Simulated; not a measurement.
# IrS: a trial structure relaxed, part 2 of 3

Aim: relax IrS from this start, CuAu (L1_0) type (P4/mmm, No. 123), and see where it ends.

DFT PBE, scalar-relativistic, plane waves, PAW. The steps go on from the part before.

### 3 Rough relaxation on the coarse mesh (candidate A)

input.yaml reads:

```yaml
crystal:
  lattice:
    - [3.0189833613, 0.0, 0.0]
    - [0.0, 3.0189833613, 0.0]
    - [0.0, 0.0, 3.95702462]
  atoms:
    - { symbol: Ir, position: [0.5, 0.5, 0.5] }
    - { symbol: S, position: [0.0, 0.0, 0.0] }
basis:
  ecutwfc: 420
kpoints:
  mp_grid: { grid: [6, 6, 4] }
hamiltonian:
  xc: pbe
scf:
  occupations: { method: gaussian, width: 0.1 }
  lower_state_search: "off"
output:
  forces: true
  stress: true
  eigenvalues: true
relax:
  adjacent_minimum: "off"
  f_tol: 0.04
  max_steps: 70
  cell: { stress_tol: 0.4 }
```

On the command line:

```sh
$ dft run input.yaml --threads 1 --pin off --max-ram 2560MiB --backend cpu --events-out ev --progress --plain --runs-dir out
```

What it wrote:

```text
Warning: RAYON_NUM_THREADS=1 ignored (pool sized by the plan → 1); use --threads N
Engine: dft, aarch64-unknown-linux-gnu
Pseudopotentials: kind: paw
Pseudopotential: Ir, paw, valence charge 17, recommended cutoff 420 eV (normal), Ir.paw
Pseudopotential: S, paw, valence charge 6, recommended cutoff 420 eV (normal), S.paw
Functional definition: PBE
  parameter kappa = 0.804
  parameter beta = 0.06672455060314922
  exchange = pbe_x(kappa = kappa, mu = beta*pi^2/3)
  correlation = pbe_c(beta = beta)
Crystal: 2 atoms, lattice volume = 36.065 Å³
Basis set: ecut = 420 eV, 693 PW (Γ), exchange–correlation on 48×48×54 points (8 copies of the dense FFT grid, shifted against one another)
Bands: 16, of which v1, the nominal top of the filled ones, is band 12 counted from 1 (11 counted from 0)
Symmetry: 16 space group operations
Space group: P4/mmm (ITA 123), of the structure as read, at distance tolerance 3.3e-5 Å
k-points: 30 of 144
Non-local potential: Ir, projectors of the file, l = 0: 3, l = 1: 2, l = 2: 2, l = 3: 1
Non-local potential: S, projectors of the file, l = 0: 2, l = 1: 2, l = 2: 2
PAW form: soft (Blöchl's): semilocal exchange-correlation on the pseudo side does not see the compensation charge
PAW one-centre angular grid: Ir, 590 points (default); XC on 64 Gauss nodes
PAW one-centre angular grid: S, 110 points (default); XC on 64 Gauss nodes
Initial density: superposition of atomic densities (neutral atoms: chi_scale 0, normalization atom), corrected by the library's trained network
Initial wavefunctions: pseudopotential atomic-orbital guess
Functional: x = pbe(κ = 0.804, μ = 0.2195149727645171), c = pbe(β = 0.06672455060314922)
SCF iter   1: F=—  HF=-12835.172990 eV  |F-HF|=—  |Δ(HF+E_count)|=         —  Δρ=5.62e-3  dr2=4.33e-3  ethr=1.77e-3  ⟨swp⟩=5.0  Hψ=2350  notcnv=0
preconditioner: auto → none  [metal: Δε(μ)=0.040 eV  Ē_g=8.315 eV  σ=0.100 eV  W_gap=0.22  n_scr=6 (ndim 8)  ℏωp=23.9 eV  f_vac=0.000  D(μ)=1.61/eV (n_scr^D=14)  sad-step TF]
SCF iter   2: F=—  HF=-12835.173281 eV  |F-HF|=—  |Δ(HF+E_count)|=   2.91e-4  Δρ=3.07e-3  dr2=1.88e-3  ethr=1.88e-5  ⟨swp⟩=1.6  Hψ=770  notcnv=0
SCF iter   3: F=—  HF=-12835.173250 eV  |F-HF|=—  |Δ(HF+E_count)|=   3.14e-5  Δρ=3.05e-4  dr2=2.73e-5  ethr=8.16e-6  ⟨swp⟩=1.7  Hψ=614  notcnv=0
SCF iter   4: F=—  HF=-12835.173276 eV  |F-HF|=—  |Δ(HF+E_count)|=   2.64e-5  Δρ=9.81e-5  dr2=3.45e-6  ethr=1.19e-7  ⟨swp⟩=2.2  Hψ=768  notcnv=0
SCF iter   5: F=—  HF=-12835.173276 eV  |F-HF|=—  |Δ(HF+E_count)|=   5.35e-8  Δρ=4.12e-5  dr2=6.89e-7  ethr=1.50e-8  ⟨swp⟩=1.0  Hψ=468  notcnv=0
SCF iter   6: F=—  HF=-12835.173276 eV  |F-HF|=—  |Δ(HF+E_count)|=   5.81e-8  Δρ=1.49e-5  dr2=1.01e-7  ethr=3.00e-9  ⟨swp⟩=1.0  Hψ=468  notcnv=0
SCF iter   7: F=-12835.173276 eV  HF=-12835.173276 eV  |F-HF|=7.93e-9  |Δ(HF+E_count)|=   1.25e-8  Δρ=4.84e-6  dr2=9.73e-9  ethr=4.35e-10  ⟨swp⟩=4.3  Hψ=1460  notcnv=0
SCF 1 converged in 7 iterations: F = -12835.173276 eV  dr2 = 9.73e-9
relax step   1: F+E_penalty+E_count = -12835.17327600 eV  Δ(F+E_penalty+E_count) = +0.000e0 eV  max|allowed force component| = 3.944e-30 eV/Å  Δτ_max = 0.0000 Å  P = -25.562 GPa  Ω = 36.065 Å³  (7 SCF iters, dr2 threshold 1.00e-7 eV, accepted)
Crystal: 2 atoms, lattice volume = 32.329 Å³
Basis set: ecut = 420 eV, 625 PW (Γ), exchange–correlation on 48×48×54 points (8 copies of the dense FFT grid, shifted against one another)
Initial density: handed on by an earlier stage of this run
Initial wavefunctions: those handed on with the density
iter 1 solved again at ethr=1.14e-4 eV; its pass at ethr=3.10e-3 eV (dr2=2.62e-2 eV) is discarded
SCF iter   1: F=—  HF=-12835.743818 eV  |F-HF|=—  |Δ(HF+E_count)|=         —  Δρ=6.37e-3  dr2=2.61e-2  ethr=1.14e-4  ⟨swp⟩=1.0  Hψ=2917  notcnv=0
preconditioner: auto → none  [metal: Δε(μ)=0.061 eV  Ē_g=9.049 eV  σ=0.100 eV  W_gap=0.33  n_scr=6 (ndim 8)  ℏωp=25.3 eV  f_vac=0.000  D(μ)=1.58/eV (n_scr^D=14)]
SCF iter   2: F=—  HF=-12835.740652 eV  |F-HF|=—  |Δ(HF+E_count)|=   3.17e-3  Δρ=2.93e-3  dr2=5.39e-3  ethr=1.13e-4  ⟨swp⟩=1.0  Hψ=480  notcnv=0
SCF iter   3: F=—  HF=-12835.739894 eV  |F-HF|=—  |Δ(HF+E_count)|=   7.58e-4  Δρ=3.43e-4  dr2=4.06e-5  ethr=2.34e-5  ⟨swp⟩=1.0  Hψ=480  notcnv=0
SCF iter   4: F=—  HF=-12835.739924 eV  |F-HF|=—  |Δ(HF+E_count)|=   2.95e-5  Δρ=1.24e-4  dr2=2.36e-6  ethr=1.76e-7  ⟨swp⟩=2.3  Hψ=695  notcnv=0
iter 5 did not close the SCF: its close was put off for the readings that it lacked (scf_convergence_deferred on its scf_iter line)
SCF iter   5: F=-12835.739924 eV  HF=-12835.739924 eV  |F-HF|=3.47e-8  |Δ(HF+E_count)|=   1.19e-7  Δρ=2.27e-5  dr2=5.93e-8  ethr=1.02e-8  ⟨swp⟩=2.4  Hψ=784  notcnv=0
SCF iter   6: F=-12835.739924 eV  HF=-12835.739924 eV  |F-HF|=2.22e-9  |Δ(HF+E_count)|=   5.09e-8  Δρ=3.93e-6  dr2=1.36e-9  ethr=2.58e-10  ⟨swp⟩=2.0  Hψ=1498  notcnv=0
the search or the solves at the SCF's close seem to have found levels that the self-consistency loop had missed (the run counts 1). By its estimate they hold under 1e-12 electrons; where the run keeps them, the occupations were computed again with them
SCF 2 converged in 6 iterations: F = -12835.739924 eV  dr2 = 1.36e-9
relax step   2: F+E_penalty+E_count = -12835.73992369 eV  Δ(F+E_penalty+E_count) = -5.666e-1 eV  max|allowed force component| = 6.390e-29 eV/Å  Δτ_max = 0.0000 Å  P = -18.156 GPa  Ω = 32.329 Å³  energy of the carried Pulay correction = +6.599e-4 eV  (6 SCF iters, dr2 threshold 2.00e-7 eV, accepted)
Crystal: 2 atoms, lattice volume = 29.689 Å³
Basis set: ecut = 420 eV, 575 PW (Γ), exchange–correlation on 48×48×54 points (8 copies of the dense FFT grid, shifted against one another)
iter 1 solved again at ethr=2.73e-5 eV; its pass at ethr=3.10e-3 eV (dr2=6.27e-3 eV) is discarded
SCF iter   1: F=—  HF=-12836.033015 eV  |F-HF|=—  |Δ(HF+E_count)|=         —  Δρ=4.81e-3  dr2=6.96e-3  ethr=2.73e-5  ⟨swp⟩=2.2  Hψ=3120  notcnv=0
preconditioner: auto → none  [metal: Δε(μ)=0.096 eV  Ē_g=9.683 eV  σ=0.100 eV  W_gap=0.43  n_scr=6 (ndim 8)  ℏωp=26.4 eV  f_vac=0.000  D(μ)=1.18/eV (n_scr^D=6)]
SCF iter   2: F=—  HF=-12836.031726 eV  |F-HF|=—  |Δ(HF+E_count)|=   1.29e-3  Δρ=1.94e-3  dr2=1.21e-3  ethr=2.73e-5  ⟨swp⟩=1.1  Hψ=498  notcnv=0
SCF iter   3: F=—  HF=-12836.031608 eV  |F-HF|=—  |Δ(HF+E_count)|=   1.18e-4  Δρ=3.65e-4  dr2=3.50e-5  ethr=5.28e-6  ⟨swp⟩=1.1  Hψ=491  notcnv=0
SCF iter   4: F=—  HF=-12836.031595 eV  |F-HF|=—  |Δ(HF+E_count)|=   1.30e-5  Δρ=6.05e-5  dr2=4.92e-7  ethr=1.52e-7  ⟨swp⟩=2.1  Hψ=609  notcnv=0
iter 5 did not close the SCF: its close was put off for the readings that it lacked (scf_convergence_deferred on its scf_iter line)
SCF iter   5: F=-12836.031595 eV  HF=-12836.031595 eV  |F-HF|=1.64e-10  |Δ(HF+E_count)|=   1.34e-7  Δρ=1.00e-5  dr2=1.18e-8  ethr=2.14e-9  ⟨swp⟩=2.6  Hψ=774  notcnv=0
SCF iter   6: F=-12836.031595 eV  HF=-12836.031595 eV  |F-HF|=2.56e-10  |Δ(HF+E_count)|=   3.16e-9  Δρ=1.75e-6  dr2=6.36e-10  ethr=5.15e-11  ⟨swp⟩=1.4  Hψ=1428  notcnv=0
SCF 3 converged in 6 iterations: F = -12836.031595 eV  dr2 = 6.36e-10
relax step   3: F+E_penalty+E_count = -12836.03159502 eV  Δ(F+E_penalty+E_count) = -2.917e-1 eV  max|allowed force component| = 6.607e-30 eV/Å  Δτ_max = 0.0000 Å  P = -7.872 GPa  Ω = 29.689 Å³  energy of the carried Pulay correction = +1.168e-3 eV  (6 SCF iters, dr2 threshold 2.00e-7 eV, accepted)
Crystal: 2 atoms, lattice volume = 28.200 Å³
Basis set: ecut = 420 eV, 543 PW (Γ), exchange–correlation on 48×48×54 points (8 copies of the dense FFT grid, shifted against one another)
iter 1 solved again at ethr=5.47e-5 eV; its pass at ethr=3.10e-3 eV (dr2=1.26e-2 eV) is discarded
SCF iter   1: F=—  HF=-12836.123384 eV  |F-HF|=—  |Δ(HF+E_count)|=         —  Δρ=6.27e-3  dr2=1.30e-2  ethr=5.47e-5  ⟨swp⟩=1.7  Hψ=3114  notcnv=0
preconditioner: auto → none  [metal: Δε(μ)=0.096 eV  Ē_g=10.115 eV  σ=0.100 eV  W_gap=0.47  n_scr=6 (ndim 8)  ℏωp=27.1 eV  f_vac=0.000  D(μ)=1.19/eV (n_scr^D=6)]
SCF iter   2: F=—  HF=-12836.119942 eV  |F-HF|=—  |Δ(HF+E_count)|=   3.44e-3  Δρ=2.16e-3  dr2=1.05e-3  ethr=5.47e-5  ⟨swp⟩=2.0  Hψ=684  notcnv=0
SCF iter   3: F=—  HF=-12836.119843 eV  |F-HF|=—  |Δ(HF+E_count)|=   9.93e-5  Δρ=6.08e-4  dr2=5.63e-5  ethr=4.59e-6  ⟨swp⟩=1.1  Hψ=493  notcnv=0
SCF iter   4: F=—  HF=-12836.119818 eV  |F-HF|=—  |Δ(HF+E_count)|=   2.45e-5  Δρ=6.68e-5  dr2=5.39e-7  ethr=2.45e-7  ⟨swp⟩=1.9  Hψ=645  notcnv=0
iter 5 did not close the SCF: its close was put off for the readings that it lacked (scf_convergence_deferred on its scf_iter line)
SCF iter   5: F=-12836.119819 eV  HF=-12836.119819 eV  |F-HF|=2.33e-9  |Δ(HF+E_count)|=   3.55e-7  Δρ=7.82e-6  dr2=9.04e-9  ethr=2.34e-9  ⟨swp⟩=2.2  Hψ=681  notcnv=0
SCF iter   6: F=-12836.119819 eV  HF=-12836.119819 eV  |F-HF|=1.09e-11  |Δ(HF+E_count)|=  7.53e-10  Δρ=1.55e-6  dr2=2.61e-10  ethr=3.93e-11  ⟨swp⟩=1.9  Hψ=1447  notcnv=0
SCF 4 converged in 6 iterations: F = -12836.119819 eV  dr2 = 2.61e-10
relax step   4: F+E_penalty+E_count = -12836.11981864 eV  Δ(F+E_penalty+E_count) = -8.822e-2 eV  max|allowed force component| = 1.262e-29 eV/Å  Δτ_max = 0.0000 Å  P = +1.203 GPa  Ω = 28.200 Å³  energy of the carried Pulay correction = +1.468e-3 eV  (6 SCF iters, dr2 threshold 2.00e-7 eV, accepted)
Crystal: 2 atoms, lattice volume = 28.492 Å³
iter 1 solved again at ethr=4.84e-6 eV; its pass at ethr=3.10e-3 eV (dr2=1.11e-3 eV) is discarded
SCF iter   1: F=—  HF=-12836.120390 eV  |F-HF|=—  |Δ(HF+E_count)|=         —  Δρ=2.23e-3  dr2=1.16e-3  ethr=4.84e-6  ⟨swp⟩=2.0  Hψ=3148  notcnv=0
preconditioner: auto → none  [metal: Δε(μ)=0.087 eV  Ē_g=10.046 eV  σ=0.100 eV  W_gap=0.39  n_scr=6 (ndim 8)  ℏωp=26.9 eV  f_vac=0.000  D(μ)=1.60/eV (n_scr^D=18)]
SCF iter   2: F=—  HF=-12836.120067 eV  |F-HF|=—  |Δ(HF+E_count)|=   3.23e-4  Δρ=9.04e-4  dr2=8.92e-5  ethr=4.84e-6  ⟨swp⟩=2.3  Hψ=745  notcnv=0
SCF iter   3: F=—  HF=-12836.120029 eV  |F-HF|=—  |Δ(HF+E_count)|=   3.85e-5  Δρ=3.00e-4  dr2=8.86e-6  ethr=3.88e-7  ⟨swp⟩=1.0  Hψ=480  notcnv=0
iter 4 did not close the SCF: its close was put off for the readings that it lacked (scf_convergence_deferred on its scf_iter line)
SCF iter   4: F=-12836.120030 eV  HF=-12836.120030 eV  |F-HF|=1.76e-8  |Δ(HF+E_count)|=   9.11e-7  Δρ=1.78e-5  dr2=3.09e-8  ethr=3.85e-8  ⟨swp⟩=1.3  Hψ=544  notcnv=0
iter 5 did not close the SCF: its close was put off for the readings that it lacked (scf_convergence_deferred on its scf_iter line)
SCF iter   5: F=-12836.120030 eV  HF=-12836.120030 eV  |F-HF|=1.09e-11  |Δ(HF+E_count)|=   2.87e-8  Δρ=2.71e-6  dr2=7.77e-10  ethr=1.34e-10  ⟨swp⟩=2.3  Hψ=745  notcnv=0
SCF iter   6: F=-12836.120030 eV  HF=-12836.120030 eV  |F-HF|=7.28e-12  |Δ(HF+E_count)|=  2.76e-10  Δρ=4.05e-7  dr2=2.51e-11  ethr=3.38e-12  ⟨swp⟩=1.0  Hψ=1397  notcnv=0
SCF 5 converged in 6 iterations: F = -12836.120030 eV  dr2 = 2.51e-11
relax step   5: F+E_penalty+E_count = -12836.12002981 eV  Δ(F+E_penalty+E_count) = -2.112e-4 eV  max|allowed force component| = 3.155e-30 eV/Å  Δτ_max = 0.0000 Å  P = -0.892 GPa  Ω = 28.492 Å³  energy of the carried Pulay correction = +1.401e-3 eV  (6 SCF iters, dr2 threshold 2.00e-7 eV, accepted)
Crystal: 2 atoms, lattice volume = 28.373 Å³
iter 1 solved again at ethr=9.81e-7 eV; its pass at ethr=3.10e-3 eV (dr2=2.26e-4 eV) is discarded
SCF iter   1: F=—  HF=-12836.122410 eV  |F-HF|=—  |Δ(HF+E_count)|=         —  Δρ=1.08e-3  dr2=2.35e-4  ethr=9.81e-7  ⟨swp⟩=2.1  Hψ=3212  notcnv=0
preconditioner: auto → none  [metal: Δε(μ)=0.072 eV  Ē_g=10.080 eV  σ=0.100 eV  W_gap=0.35  n_scr=6 (ndim 8)  ℏωp=27.0 eV  f_vac=0.000  D(μ)=1.50/eV (n_scr^D=18)]
SCF iter   2: F=—  HF=-12836.122351 eV  |F-HF|=—  |Δ(HF+E_count)|=   5.95e-5  Δρ=4.53e-4  dr2=2.09e-5  ethr=9.81e-7  ⟨swp⟩=2.1  Hψ=729  notcnv=0
SCF iter   3: F=—  HF=-12836.122318 eV  |F-HF|=—  |Δ(HF+E_count)|=   3.27e-5  Δρ=1.35e-4  dr2=1.65e-6  ethr=9.08e-8  ⟨swp⟩=1.0  Hψ=480  notcnv=0
iter 4 did not close the SCF: its close was put off for the readings that it lacked (scf_convergence_deferred on its scf_iter line)
SCF iter   4: F=-12836.122318 eV  HF=-12836.122318 eV  |F-HF|=3.98e-9  |Δ(HF+E_count)|=   1.98e-7  Δρ=8.68e-6  dr2=7.34e-9  ethr=7.16e-9  ⟨swp⟩=1.4  Hψ=561  notcnv=0
iter 5 did not close the SCF: its close was put off for the readings that it lacked (scf_convergence_deferred on its scf_iter line)
SCF iter   5: F=-12836.122318 eV  HF=-12836.122318 eV  |F-HF|=3.27e-11  |Δ(HF+E_count)|=   6.62e-9  Δρ=1.07e-6  dr2=9.12e-11  ethr=3.19e-11  ⟨swp⟩=2.6  Hψ=756  notcnv=0
SCF iter   6: F=-12836.122318 eV  HF=-12836.122318 eV  |F-HF|=3.64e-12  |Δ(HF+E_count)|=  5.64e-11  Δρ=1.45e-7  dr2=3.63e-12  ethr=1.00e-12  ⟨swp⟩=1.0  Hψ=1341  notcnv=0
SCF 6 converged in 6 iterations: F = -12836.122318 eV  dr2 = 3.63e-12
relax step   6: F+E_penalty+E_count = -12836.12231834 eV  Δ(F+E_penalty+E_count) = -2.289e-3 eV  max|allowed force component| = 9.762e-30 eV/Å  Δτ_max = 0.0000 Å  P = -0.076 GPa  Ω = 28.373 Å³  energy of the carried Pulay correction = +1.429e-3 eV  (6 SCF iters, dr2 threshold 2.00e-7 eV, accepted)
Basis set: ecut = 420 eV, 543 PW (Γ), exchange–correlation on 40×40×48 points (8 copies of the dense FFT grid, shifted against one another)
Initial wavefunctions: pseudopotential atomic-orbital guess (no wavefunctions were taken with the density)
iter 1 solved again at ethr=1.44e-7 eV; its pass at ethr=3.10e-3 eV (dr2=3.30e-5 eV) is discarded
SCF iter   1: F=—  HF=-12836.120264 eV  |F-HF|=—  |Δ(HF+E_count)|=         —  Δρ=5.06e-4  dr2=1.02e-5  ethr=1.44e-7  ⟨swp⟩=3.0  Hψ=3593  notcnv=0
preconditioner: auto → none  [metal: Δε(μ)=0.074 eV  Ē_g=10.080 eV  σ=0.100 eV  W_gap=0.36  n_scr=6 (ndim 8)  ℏωp=27.0 eV  f_vac=0.000  D(μ)=1.47/eV (n_scr^D=18)]
SCF iter   2: F=—  HF=-12836.120370 eV  |F-HF|=—  |Δ(HF+E_count)|=   1.06e-4  Δρ=2.40e-4  dr2=2.03e-6  ethr=4.44e-8  ⟨swp⟩=2.1  Hψ=821  notcnv=0
SCF iter   3: F=—  HF=-12836.120373 eV  |F-HF|=—  |Δ(HF+E_count)|=   2.59e-6  Δρ=2.22e-5  dr2=3.27e-8  ethr=8.81e-9  ⟨swp⟩=2.5  Hψ=806  notcnv=0
SCF iter   4: F=—  HF=-12836.120373 eV  |F-HF|=—  |Δ(HF+E_count)|=   2.89e-8  Δρ=4.79e-6  dr2=2.12e-9  ethr=1.42e-10  ⟨swp⟩=2.9  Hψ=848  notcnv=0
iter 5 did not close the SCF: its close was put off for the readings that it lacked (scf_convergence_deferred on its scf_iter line)
SCF iter   5: F=-12836.120373 eV  HF=-12836.120373 eV  |F-HF|=1.82e-12  |Δ(HF+E_count)|=   1.44e-9  Δρ=1.87e-7  dr2=1.20e-11  ethr=9.22e-12  ⟨swp⟩=2.2  Hψ=695  notcnv=0
SCF iter   6: F=-12836.120373 eV  HF=-12836.120373 eV  |F-HF|=3.64e-12  |Δ(HF+E_count)|=  1.82e-12  Δρ=5.38e-8  dr2=6.38e-13  ethr=1.00e-12  ⟨swp⟩=2.0  Hψ=1424  notcnv=0
SCF 7 converged in 6 iterations: F = -12836.120373 eV  dr2 = 6.38e-13
relax step   7: F+E_penalty+E_count = -12836.12037278 eV  Δ(F+E_penalty+E_count) = +1.946e-3 eV  max|allowed force component| = 1.311e-29 eV/Å  Δτ_max = 0.0000 Å  P = -0.061 GPa  Ω = 28.373 Å³  stress off target by 7.73e-2 GPa  SCF on the basis re-selected at this cell (its energy is not comparable with the rows above)  (6 SCF iters)
basis re-selected at this cell: Δ(F+E_penalty+E_count) = +1.946e-3 eV, ΔP = +0.015 GPa vs the last step (what re-selecting the basis moved, of the pressure what is left beyond the Pulay correction that the steps carried, after the strain that the cell walked since its last selection, with what the two solves' SCF thresholds leave and, on support functions, any second-order correction that the steps lacked; it is no measure of the basis error at this ecutwfc). The dense FFT grid was sized anew with the basis: this SCF ran on 20×20×24 points, the steps before it on 24×24×27, so part of this shift can come from that change (see relax.cell in the input reference). This SCF's stress stands 7.73e-2 GPa from its target on what of the cell is left free (relax.cell.stress_tol is 4.00e-1 GPa) and its largest allowed force component is 1.31e-29 eV/Å (relax.f_tol is 4.00e-2 eV/Å): within both
SCF converged after 6 iterations
Free energy (F): -12836.120373 eV
Harris-Foulkes:  -12836.120373 eV  (|F-HF|=3.64e-12)
Internal energy: -12836.113018 eV  (E = F + TS)
E sigma→0 (E₀):  -12836.116695 eV
Entropy (-TS):   -0.007355 eV (-3.677 meV/atom)
Fermi energy:    18.657117 eV
--- Per-component energies (eV) ---
  E_band       = -130.297646
  E_kinetic    = 731.433040
  E_local      = -1509.194554  (includes V_loc(G=0)·N_el)
  E_nonlocal   = 103.374787
  E_hartree    = 584.537028
  E_xc         = -364.811608
  E_vxc        = -387.293081  (∫ρ·V_xc dr)
  E_paw        = -9824.184670  (= ΣΔE_a)
  E_vpaw       = -237.691945  (= ΣTr[D̂ρ^β])
  E_aug_tail   = 0.000065  (compensation charges beyond the density's cutoff)
  E_ewald      = -2557.267106
  E_smearing   = -0.007355  (= −TS)
  E_closure    = 0.000000  (closes the sum)
  Σ components = -12836.120373   (vs F -12836.120373, Δ=0.00e0)
--- Forces (eV/Å), atoms counted from 1 ---
  atom   1  Ir     0.00000000     0.00000000     0.00000000
  atom   2  S     -0.00000000    -0.00000000     0.00000000
  max |Σ_I F_I| component: 2.43e-29 eV/Å
--- Stress (GPa, compression-positive) ---
       -0.077322       0.000000       0.000000
        0.000000      -0.077322       0.000000
        0.000000       0.000000      -0.029318
  P = ⅓ Tr σ = -0.0613 GPa (-0.613 kbar)
--- Band table (eV; the first three rows and the last of 30) ---
  k-point 0: bands = ["-73.5913", "-30.4683", "-30.4683", "-30.3915", "1.8115", "13.4626", "13.4705", "14.7099", "17.1127", "17.1127", "17.1449", "17.1449", "17.8419", "19.7627", "26.7791", "27.8509"]
  k-point 1: bands = ["-73.5909", "-30.4667", "-30.4667", "-30.4140", "2.4318", "10.6954", "13.6696", "15.2438", "15.2438", "16.0041", "17.9116", "19.6920", "19.6920", "22.5547", "25.3236", "27.5254"]
  k-point 2: bands = ["-73.5904", "-30.4651", "-30.4651", "-30.4364", "3.2941", "8.6694", "13.8970", "14.5575", "14.5575", "17.2214", "17.9832", "21.3949", "21.3949", "24.1883", "24.7308", "26.1232"]
  k-point 29: bands = ["-73.5739", "-30.6474", "-30.6474", "-30.3918", "6.3635", "10.5064", "10.5064", "10.6243", "18.3316", "19.3291", "20.6366", "20.8754", "20.8754", "20.8875", "20.8875", "21.5520"]
--- Relaxed structure (6 steps of the walk, 6 accepted, 1 SCFs on fresh bases) ---
  F+E_penalty+E_count = -12836.12037278 eV   max|allowed force component| = 1.311e-29 eV/Å   (the final SCF, on the basis selected at the relaxed cell)
  cell:  # Å, volume = 28.3726 Å³
    - [2.911365033378855, -2.6397475798555468e-34, 0.0]
    - [-2.6397475798555468e-34, 2.911365033378855, 0.0]
    - [0.0, 0.0, 3.3473855018108085]
  atoms:
    - { symbol: Ir, position: [0.5, 0.5, 0.5] }
    - { symbol: S, position: [-2.8159065909810464e-35, 2.024711597497434e-36, 0.0] }
```

It took 8.5 s on 1 thread of Arm Neoverse V2, shared host; peak memory 0.29 GiB.

Step by step:

| step | E - E(step 1) (eV/cell) | largest force component (eV/Å) | pressure (GPa) | volume (Å³) |
| --- | --- | --- | --- | --- |
| 1 | 0.0000 | 0.0000 | -25.56 | 36.07 |
| 2 | -0.5666 | 0.0000 | -18.16 | 32.33 |
| 3 | -0.8583 | 0.0000 | -7.87 | 29.69 |
| 4 | -0.9465 | 0.0000 | 1.20 | 28.20 |
| 5 | -0.9468 | 0.0000 | -0.89 | 28.49 |
| 6 | -0.9490 | 0.0000 | -0.08 | 28.37 |
| 7 | -0.9471 | 0.0000 | -0.06 | 28.37 |

Step 1 is the start. Step 7 repeats the geometry before it on a plane-wave basis chosen anew for that cell, so its energy need not be comparable with the rows above.

|  | before | after | change |
| --- | --- | --- | --- |
| a (Å) | 3.019 | 2.911 | -3.6 % |
| b (Å) | 3.019 | 2.911 | -3.6 % |
| c (Å) | 3.957 | 3.347 | -15.4 % |
| volume (Å³/atom) | 18.03 | 14.19 | -21.3 % |
| shortest distance (Å) | 2.911 | 2.653 | -8.8 % |
| space group (0.01 Å) | P4/mmm | P4/mmm | same |

The run keeps the 16 symmetry operations of the start, so it could not have lowered the symmetry.

### 4 Coarse relaxation (candidate A)

Changes to input.yaml since step 3:

```diff
@@ -2,5 +2,5 @@
   lattice:
-    - [3.0189833613, 0.0, 0.0]
-    - [0.0, 3.0189833613, 0.0]
-    - [0.0, 0.0, 3.95702462]
+    - [2.9113650334, 0.0, 0.0]
+    - [0.0, 2.9113650334, 0.0]
+    - [0.0, 0.0, 3.3473855018]
   atoms:
@@ -11,3 +11,3 @@
 kpoints:
-  mp_grid: { grid: [6, 6, 4] }
+  mp_grid: { grid: [6, 6, 6] }
 hamiltonian:
```

On the command line:

```sh
$ dft run input.yaml --threads 1 --pin off --max-ram 2560MiB --backend cpu --events-out ev --progress --plain --runs-dir out
```

What it wrote (excerpt; [...] marks lines left out):

```text
Warning: RAYON_NUM_THREADS=1 ignored (pool sized by the plan → 1); use --threads N
[...]
[... 4 set-up lines as earlier in the session ...]
[...]
Crystal: 2 atoms, lattice volume = 28.373 Å³
[...]
--- Relaxed structure (2 steps of the walk, 2 accepted, 1 SCFs on fresh bases) ---
  F+E_penalty+E_count = -12836.08468127 eV   max|allowed force component| = 1.262e-29 eV/Å   (the final SCF, on the basis selected at the relaxed cell)
  cell:  # Å, volume = 28.3503 Å³
    - [2.918006066018285, 4.5959730274558723e-35, 0.0]
    - [4.5959730274558723e-35, 2.918006066018285, 0.0]
    - [0.0, 0.0, 3.3295437682935005]
  atoms:
    - { symbol: Ir, position: [0.5, 0.5, 0.5] }
    - { symbol: S, position: [-1.808847269671906e-36, 0.0, 0.0] }
```

Run time: 3.6 s. Hardware: 1 thread of Arm Neoverse V2, shared host; peak memory 0.29 GiB.

Relaxation path:

```csv
step,energy from step 1 (eV/cell),largest force component (eV/Å),pressure (GPa),volume (Å³)
1,0.0000,0.0000,-0.14,28.37
2,-0.0002,0.0000,0.01,28.35
3,-0.0002,0.0000,0.01,28.35
```

Step 1 is the start. Step 3 repeats the geometry before it on a plane-wave basis chosen anew for that cell, so its energy need not be comparable with the rows above.

|  | before | after | change |
| --- | --- | --- | --- |
| a (Å) | 2.911 | 2.918 | +0.2 % |
| b (Å) | 2.911 | 2.918 | +0.2 % |
| c (Å) | 3.347 | 3.330 | -0.5 % |
| volume (Å³/atom) | 14.19 | 14.18 | -0.1 % |
| shortest distance (Å) | 2.653 | 2.651 | -0.1 % |
| space group (0.01 Å) | P4/mmm | P4/mmm | same |

The run keeps the 16 symmetry operations of the start, so it could not have lowered the symmetry.

[end of part 2 of 3]
